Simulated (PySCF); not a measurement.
# C6H11B: a tour of settings, part 2 of 2

PySCF 2.14.0. Atoms count from 0. The steps go on from the part before.

**5. Indirect couplings: BLYP/def2-SVPD**

What the job is given:

```
{"job": {"kind": "j", "xc": "BLYP", "basis": "def2-SVPD", "grid": 4}, "charge": 0, "multiplicity": 1}
C      3.555332     0.619105     0.187255
C      2.543253    -0.221741    -0.014237
C      1.166187     0.196653    -0.103651
C      0.130182    -0.634374    -0.317787
B     -1.355041    -0.215761    -0.456179
C     -2.389701    -1.310228    -0.936714
C     -1.848781     1.254109    -0.159322
H      3.392628     1.679455     0.295769
H      4.576044     0.282670     0.251624
H      2.731897    -1.283047    -0.119192
H      0.993134     1.259945     0.004089
H      0.380730    -1.686750    -0.427558
H     -2.034859    -1.839991    -1.819982
H     -3.381345    -0.921756    -1.156073
H     -2.503634    -2.070408    -0.162929
H     -2.838133     1.270775     0.293544
H     -1.943608     1.789132    -1.105545
H     -1.183045     1.838531     0.470471
```

With the program's defaults for keys left out, this is: BLYP/def2-SVPD indirect spin-spin coupling, non-relativistic, gas phase.

Output:

```text
coarse grid: 14424 points
cycle   1  E = -259.5343583180  dE =  3.741e-01  |g| = 7.480e-01  |ddm| = 1.269e+01
cycle   2  E = -259.2979134108  dE =  2.364e-01  |g| = 1.142e+00  |ddm| = 3.904e+00
cycle   3  E = -259.6695290999  dE = -3.716e-01  |g| = 2.781e-01  |ddm| = 2.655e+00
cycle   4  E = -259.6946960736  dE = -2.517e-02  |g| = 7.240e-02  |ddm| = 6.431e-01
cycle   5  E = -259.6960859540  dE = -1.390e-03  |g| = 2.687e-02  |ddm| = 1.449e-01
cycle   6  E = -259.6962820564  dE = -1.961e-04  |g| = 6.705e-03  |ddm| = 6.501e-02
cycle   7  E = -259.6962910120  dE = -8.956e-06  |g| = 4.329e-03  |ddm| = 2.529e-02
cycle   8  E = -259.6962959573  dE = -4.945e-06  |g| = 5.368e-04  |ddm| = 6.985e-03
final grid: 372544 points
cycle   9  E = -259.7588005839  dE = -7.166e-05  |g| = 1.074e-02  |ddm| = 4.413e-01
cycle  10  E = -259.7587681987  dE =  3.239e-05  |g| = 1.523e-02  |ddm| = 5.253e-02
cycle  11  E = -259.7588313307  dE = -6.313e-05  |g| = 1.162e-03  |ddm| = 2.917e-02
cycle  12  E = -259.7588316381  dE = -3.074e-07  |g| = 5.519e-04  |ddm| = 2.767e-03
cycle  13  E = -259.7588317169  dE = -7.878e-08  |g| = 2.034e-04  |ddm| = 1.298e-03
cycle  14  E = -259.7588317274  dE = -1.059e-08  |g| = 7.204e-05  |ddm| = 4.360e-04
cycle  15  E = -259.7588317288  dE = -1.375e-09  |g| = 2.556e-05  |ddm| = 1.917e-04
cycle  16  E = -259.7588317290  dE = -2.035e-10  |g| = 4.059e-06  |ddm| = 7.272e-05
converged SCF energy = -259.7588317290

Indirect spin-spin couplings (Hz)
  i      j    bonds     total        FC       PSO       DSO        SD
  0 C    1 C    1    169.131   177.299    -8.304     0.137         -
  0 C    2 C    2     -2.566    -2.730     0.210    -0.045         -
  0 C    3 C    3     13.055    12.528     0.615    -0.088         -
  0 C    4 B    4      0.507     0.486    -0.114    -0.057     0.191
  0 C    6 C    5     -0.165    -0.152     0.012    -0.025         -
  0 C    7 H    1    203.613   202.840     0.175     0.599         -
  0 C    8 H    1    204.287   203.504     0.224     0.559         -
  0 C    9 H    2     -1.898    -0.217    -1.131    -0.550         -
  0 C   10 H    3      6.081     6.254    -0.154    -0.018         -
  0 C   11 H    4     -1.547    -1.628     0.366    -0.285         -
  0 C   12 H    6      0.644     0.692     0.072    -0.120         -
  0 C   14 H    6      1.046     1.095     0.086    -0.134         -
  0 C   15 H    6      0.292     0.343     0.110    -0.161         -
  0 C   16 H    6      1.152     1.188     0.064    -0.099         -
  0 C   17 H    6      0.154     0.167     0.001    -0.015         -
  1 C    2 C    1    119.728   122.581    -3.069     0.216         -
  1 C    3 C    2     -3.025    -3.005     0.010    -0.030         -
  1 C    4 B    3      9.846     9.874     0.075    -0.061    -0.043
  1 C    5 C    4      0.357     0.369     0.019    -0.031         -
  1 C    6 C    4     -0.173    -0.164     0.022    -0.032         -
  1 C    7 H    2     -5.307    -3.462    -1.324    -0.521         -
  1 C    8 H    2     -2.971    -1.234    -1.192    -0.544         -
  1 C    9 H    1    200.681   199.675     0.136     0.870         -
  1 C   10 H    2      4.465     5.178    -0.463    -0.250         -
  1 C   11 H    3     11.167    11.269    -0.196     0.094         -
  1 C   12 H    5     -0.533    -0.512     0.050    -0.072         -
  1 C   13 H    5      0.211     0.264     0.129    -0.181         -
  1 C   14 H    5     -0.855    -0.826     0.071    -0.099         -
  1 C   15 H    5     -0.378    -0.322     0.146    -0.203         -
  1 C   16 H    5     -0.898    -0.859     0.099    -0.138         -
  2 C    3 C    1    149.654   157.836    -8.362     0.181         -
  2 C    4 B    2      3.856     2.850     0.544    -0.017     0.479
  2 C    5 C    3      5.673     5.447     0.275    -0.049         -
  2 C    6 C    3      4.079     4.103    -0.041     0.018         -
  2 C    7 H    3     10.028    10.117    -0.111     0.022         -
  2 C    8 H    3     14.822    15.049     0.257    -0.485         -
  2 C    9 H    2      2.626     3.383    -0.486    -0.271         -
  2 C   10 H    1    195.883   195.167    -0.225     0.941         -
  2 C   11 H    2     -6.152    -4.291    -1.526    -0.335         -
  2 C   12 H    4      1.052     1.049     0.161    -0.158         -
  2 C   13 H    4      1.548     1.595     0.205    -0.253         -
  2 C   14 H    4      1.500     1.534     0.159    -0.193         -
  2 C   15 H    4      1.291     1.355     0.164    -0.228         -
  2 C   16 H    4      1.490     1.545    -0.016    -0.039         -
  2 C   17 H    4      0.569     0.586    -0.273     0.256         -
  3 C    4 B    1    123.127   124.014    -1.411     0.249     0.275
  3 C    5 C    2      8.676     8.720    -0.063     0.019         -
  3 C    6 C    2      8.006     8.054    -0.057     0.008         -
  3 C    7 H    4     -1.492    -1.568     0.344    -0.268         -
  3 C    8 H    4     -0.830    -0.828     0.318    -0.320         -
  3 C    9 H    3      5.061     5.290    -0.238     0.009         -
  3 C   10 H    2      1.947     3.675    -1.334    -0.393         -
  3 C   11 H    1    178.262   177.258     0.146     0.857         -
  3 C   12 H    3      2.112     2.142    -0.119     0.089         -
  3 C   13 H    3      9.684     9.815     0.179    -0.310         -
  3 C   14 H    3     -0.023     0.049    -0.095     0.023         -
  3 C   15 H    3      4.247     4.374     0.151    -0.279         -
  3 C   16 H    3     -0.760    -0.653     0.030    -0.137         -
  3 C   17 H    3      3.336     3.451    -0.169     0.055         -
  4 B    5 C    1     97.577    98.805    -1.728     0.197     0.302
  4 B    6 C    1     99.723   100.948    -1.712     0.203     0.284
  4 B    9 H    4     -0.200    -0.173     0.183    -0.225     0.016
  4 B   10 H    3      5.383     5.443    -0.118     0.082    -0.025
  4 B   11 H    2      0.665     1.206    -0.259    -0.265    -0.016
  4 B   12 H    2     -4.472    -4.241    -0.136    -0.202     0.106
  4 B   13 H    2     -6.008    -5.448    -0.349    -0.257     0.046
  4 B   14 H    2     -3.479    -3.508     0.001    -0.156     0.184
  4 B   15 H    2     -4.744    -4.360    -0.252    -0.208     0.076
  4 B   16 H    2     -3.722    -3.803     0.000    -0.124     0.204
  4 B   17 H    2     -6.010    -5.532    -0.300    -0.235     0.056
  5 C    6 C    2      9.137     9.364    -0.221    -0.006         -
  5 C   11 H    3      3.890     3.868    -0.052     0.074         -
  5 C   12 H    1    149.113   146.966     1.564     0.584         -
  5 C   13 H    1    160.874   158.870     1.434     0.569         -
  5 C   14 H    1    141.907   139.646     1.671     0.590         -
  5 C   15 H    3      3.894     3.955    -0.081     0.020         -
  5 C   16 H    3     -0.287    -0.199     0.016    -0.104         -
  5 C   17 H    3      8.615     8.772     0.190    -0.347         -
  6 C    9 H    5      0.255     0.316     0.122    -0.183         -
  6 C   10 H    4      0.359     0.273    -0.175     0.262         -
  6 C   11 H    3      4.759     4.912     0.197    -0.350         -
  6 C   12 H    3      3.735     3.864     0.160    -0.289         -
  6 C   13 H    3      5.570     5.596    -0.077     0.052         -
  6 C   14 H    3      0.649     0.765     0.115    -0.230         -
  6 C   15 H    1    156.568   154.473     1.505     0.589         -
  6 C   16 H    1    140.229   137.921     1.702     0.607         -
  6 C   17 H    1    157.607   155.545     1.452     0.610         -
  7 H    8 H    2     -2.292    -1.518     2.792    -3.567         -
  7 H    9 H    3     12.031    13.485     1.871    -3.325         -
  7 H   11 H    5      0.208     0.529     0.888    -1.209         -
  7 H   12 H    7     -0.341    -0.218     0.327    -0.451         -
  7 H   14 H    7     -0.479    -0.344     0.362    -0.497         -
  7 H   15 H    7     -0.191    -0.086     0.323    -0.428         -
  7 H   16 H    7     -0.391    -0.382     0.060    -0.069         -
  8 H    9 H    3      7.729     8.141     0.313    -0.725         -
  8 H   10 H    4     -0.934    -0.369     1.132    -1.696         -
  8 H   11 H    5      0.324     0.529     0.651    -0.856         -
  8 H   12 H    7     -0.363    -0.236     0.322    -0.449         -
  8 H   14 H    7     -0.509    -0.371     0.356    -0.493         -
  8 H   15 H    7     -0.298    -0.105     0.512    -0.705         -
  8 H   16 H    7     -0.567    -0.400     0.432    -0.599         -
  8 H   17 H    7     -0.183    -0.037     0.356    -0.502         -
  9 H   10 H    3      6.942     8.045     1.854    -2.957         -
  9 H   13 H    6     -0.178    -0.006     0.501    -0.674         -
 10 H   11 H    3     12.262    13.674     1.668    -3.080         -
 10 H   12 H    5     -0.530    -0.307     0.579    -0.802         -
 10 H   13 H    5     -0.229    -0.006     0.572    -0.795         -
 10 H   14 H    5     -0.733    -0.481     0.634    -0.886         -
 10 H   15 H    5     -0.259    -0.090     0.562    -0.730         -
 10 H   16 H    5     -0.253    -0.401    -0.345     0.493         -
 10 H   17 H    5      0.517    -0.187    -1.984     2.688         -
 11 H   12 H    4      0.506     0.242    -0.566     0.830         -
 11 H   14 H    4      0.382     0.196    -0.369     0.554         -
 11 H   15 H    4      0.263     0.695     0.932    -1.364         -
 11 H   16 H    4     -0.642    -0.208     0.921    -1.355         -
 11 H   17 H    4     -0.506    -0.046     0.921    -1.381         -
 12 H   13 H    2    -10.471   -10.111     2.325    -2.684         -
 12 H   14 H    2    -15.139   -14.892     2.218    -2.466         -
 12 H   15 H    4      1.210     1.584     0.965    -1.340         -
 12 H   16 H    4      1.383     1.577     0.449    -0.643         -
 12 H   17 H    4     -1.032    -0.585     1.049    -1.496         -
 13 H   14 H    2    -12.570   -12.244     2.300    -2.626         -
 13 H   15 H    4      0.287     0.017    -0.718     0.988         -
 13 H   17 H    4      0.247     0.624     0.983    -1.361         -
 14 H   16 H    4      1.975     2.400     1.048    -1.473         -
 14 H   17 H    4      0.948     1.301     0.820    -1.173         -
 15 H   16 H    2    -14.997   -14.737     2.210    -2.470         -
 15 H   17 H    2     -9.483    -9.137     2.269    -2.614         -
 16 H   17 H    2    -13.727   -13.440     2.204    -2.491         -
```

Wall time 62 s (1 thread of Arm Neoverse V2, shared host); peak memory 0.75 GiB.

This basis has no tight s functions, so the Fermi-contact terms are rough.

Beyond four bonds or across contacts, the largest of 1 Hz or more: C0–H16 1.2 Hz, C0–H14 1.0 Hz.

Couplings of 1 Hz or more over one to four bonds, nine at most for each number, with means over like pairs (isotopes 11B, 13C, 1H):

```csv
pair,bonds,J (Hz),Fermi contact (Hz),dihedral (°)
C0–H8,1,204.3,203.5,–
C0–H7,1,203.6,202.8,–
C1–H9,1,200.7,199.7,–
C2–H10,1,195.9,195.2,–
C3–H11,1,178.3,177.3,–
C0–C1,1,169.1,177.3,–
C5–H12,1,151.0,148.9,–
C2–C3,1,149.7,157.8,–
C3–B4,1,123.1,124.0,–
H12–H13,2,-12.7,-12.4,–
C5–C6,2,9.1,9.4,–
C3–C5,2,8.3,8.4,–
C2–H11,2,-6.2,-4.3,–
C1–H7,2,-5.3,-3.5,–
B4–H12,2,-4.7,-4.5,–
C1–H10,2,4.5,5.2,–
C2–B4,2,3.9,2.9,–
C1–C3,2,-3.0,-3.0,–
C2–H8,3,14.8,15.0,180
C0–C3,3,13.1,12.5,179
H10–H11,3,12.3,13.7,179
H7–H9,3,12.0,13.5,-180
C1–H11,3,11.2,11.3,0
C2–H7,3,10.0,10.1,0
C1–B4,3,9.8,9.9,-178
H8–H9,3,7.7,8.1,0
H9–H10,3,6.9,8.0,180
C0–H11,4,-1.5,-1.6,–
C3–H7,4,-1.5,-1.6,–
C2–H12,4,1.2,1.3,–
```

The spin-dipole term was solved for some atoms only; pairs without it lack that part.

Quadrupole couplings from the field gradients of the same density:

```csv
atom,isotope,eQq/h (MHz),η
B4,11B,4.787,0.01
```

Shifts (PBE0/pcSseg-1, scaled to CDCl3) and these couplings together give the proton spectrum at 500 MHz below. Couplings to quadrupolar nuclei are left out.

¹H NMR δ 7.05 (dd, J = 12.3, 6.9 Hz, 1H), 6.56 (ddd, J = 12.0, 7.7, 6.9 Hz, 1H), 6.45 (d, J = 12.3 Hz, 1H), 5.68 (dd, J = 12.0, 2.3 Hz, 1H), 5.61 (dd, J = 7.7, 2.3 Hz, 1H), 0.98 (s, 6H).

**6. Shielding tensors: X3LYP/pcSseg-1**

Settings changed since step 5:

```diff
@@ -1,2 +1,2 @@
-{"job": {"kind": "j", "xc": "BLYP", "basis": "def2-SVPD", "grid": 4}, "charge": 0, "multiplicity": 1}
+{"job": {"kind": "nmr", "xc": "X3LYP", "basis": "pcSseg-1", "pop": true, "scf": {"conv": 1e-08}}, "charge": 0, "multiplicity": 1}
 C      3.555332     0.619105     0.187255
```

With the program's defaults for keys left out, this is: GIAO X3LYP/pcSseg-1 NMR shielding, non-relativistic, gas phase.

Output:

```text
final grid: 137552 points
cycle   1  E = -259.8408487481  dE =  5.800e-01  |g| = 5.688e-01  |ddm| = 3.679e+00
cycle   2  E = -259.8117981742  dE =  2.905e-02  |g| = 6.504e-01  |ddm| = 1.141e+00
cycle   3  E = -259.9263661192  dE = -1.146e-01  |g| = 1.178e-01  |ddm| = 6.914e-01
cycle   4  E = -259.9301441942  dE = -3.778e-03  |g| = 3.466e-02  |ddm| = 1.334e-01
cycle   5  E = -259.9304587871  dE = -3.146e-04  |g| = 8.932e-03  |ddm| = 3.231e-02
cycle   6  E = -259.9304797126  dE = -2.093e-05  |g| = 1.249e-03  |ddm| = 8.506e-03
cycle   7  E = -259.9304799601  dE = -2.475e-07  |g| = 8.751e-04  |ddm| = 2.032e-03
cycle   8  E = -259.9304801561  dE = -1.960e-07  |g| = 1.116e-04  |ddm| = 6.665e-04
cycle   9  E = -259.9304801593  dE = -3.255e-09  |g| = 2.947e-05  |ddm| = 1.283e-04
converged SCF energy = -259.9304801593

GIAO shielding tensors (ppm)
atom      isotropic    diamagn.    paramagn.     s11        s22        s33       span
  0 C       50.339     252.268    -201.929    -60.483     55.592    155.907    216.391
  1 C       32.361     253.983    -221.622    -80.202     37.276    140.008    220.210
  2 C       21.256     256.402    -235.146    -88.536     15.749    136.555    225.091
  3 C       34.823     256.429    -221.606    -69.106     23.616    149.960    219.066
  4 B       21.319     188.874    -167.555    -43.140     -9.751    116.847    159.987
  5 C      167.301     250.606     -83.305    150.183    169.029    182.691     32.508
  6 C      172.230     252.190     -79.961    153.350    178.270    185.069     31.720
  7 H       26.029      31.882      -5.853     23.053     25.470     29.564      6.511
  8 H       26.124      27.254      -1.130     23.777     25.511     29.083      5.306
  9 H       25.080      31.600      -6.520     22.501     23.975     28.764      6.263
 10 H       24.545      36.990     -12.445     20.647     23.293     29.696      9.048
 11 H       25.214      34.964      -9.750     20.858     24.738     30.048      9.190
 12 H       30.933      30.559       0.373     27.250     29.667     35.881      8.631
 13 H       30.893      29.759       1.134     27.201     30.384     35.094      7.893
 14 H       31.029      30.410       0.618     27.414     29.498     36.174      8.759
 15 H       30.873      30.622       0.251     26.978     30.031     35.610      8.632
 16 H       31.189      30.672       0.517     27.410     29.577     36.580      9.170
 17 H       30.623      34.028      -3.405     26.102     30.131     35.636      9.534
```

It took 24 s on 1 thread of Arm Neoverse V2, shared host; peak memory 0.88 GiB.

This run: δ C2 160.9, C1 149.8, C3 147.3, C0 131.8, H10 7.26, H9 6.73 ppm.

**7. Side by side: NMR shifts**

Shifts (ppm) of some atoms, chosen among heavy atoms and hydrogens apart, with basis size and wall time:

```csv
run,C2,C1,C3,C0,H11,H8,B4,functions,time
PBE0/pcSseg-1,159.9,148.7,146.6,132.6,6.73,5.84,75.1,174,24 s
X3LYP/pcSseg-1,160.9,149.8,147.3,131.8,6.60,5.69,76.2,174,24 s
```

**8. Results**

The summary covers parts 1 to 2.

```
                                                                  quantity                                            value
   ¹³C shifts against TMS (PBE0/pcSseg-1, means over atoms taken as alike)             159.9, 148.7, 146.6, 132.6, 12.9 ppm
    ¹H shifts against TMS (PBE0/pcSseg-1, means over atoms taken as alike)           7.36, 6.84, 6.73, 5.91, 5.84, 0.93 ppm
                               ¹¹B shifts against BF3·OEt2 (PBE0/pcSseg-1)                                         75.1 ppm
potential on the surface of density 0.002 e/bohr³, 1st and 99th percentile                               -0.55 V and 0.87 V
                                           lowest singlet (PBE0/def2-SVPD)                      4.92 eV (252 nm), f = 0.707
                                                            lowest triplet                                          2.77 eV
                            largest coupling of the table (BLYP/def2-SVPD)                          ¹J(C,H) C0–H8, 204.3 Hz
                                                  range of the shift of C1                               148.7 to 149.8 ppm
                                             property runs in this session  5, of which 1 failed and 0 gave unsound results
```

In words: Single values in the summary come from the first sound run of each kind (PBE0/pcSseg-1; PBE0/def2-SVPD; BLYP/def2-SVPD), which need not be the best level. At PBE0/pcSseg-1, counted by nearest atom on the grid, the HOMO lies on C0, C3 about 27 % each; C1, C2 about 13 % each, the LUMO on B4 23 %; C0, C2 about 17 % each. The first singlet state (HOMO→LUMO 0.93) lies at 4.92 eV and is bright. The lowest triplet lies 2.15 eV below the lowest singlet (triplets in Tamm-Dancoff, singlets in full TDDFT). In the run at BLYP/def2-SVPD, the largest coupling of the table is C0–H8, 204.3 Hz, of which the Fermi-contact term gives 203.5 Hz. Couplings across rotatable bonds belong to this one conformer; where others are populated, the observed values are averages. In ppm, C1 moves most: its shift spreads over 1.1 ppm, from 148.7 (PBE0/pcSseg-1) to 149.8 (X3LYP/pcSseg-1). Couplings from bases without tight functions are rough.
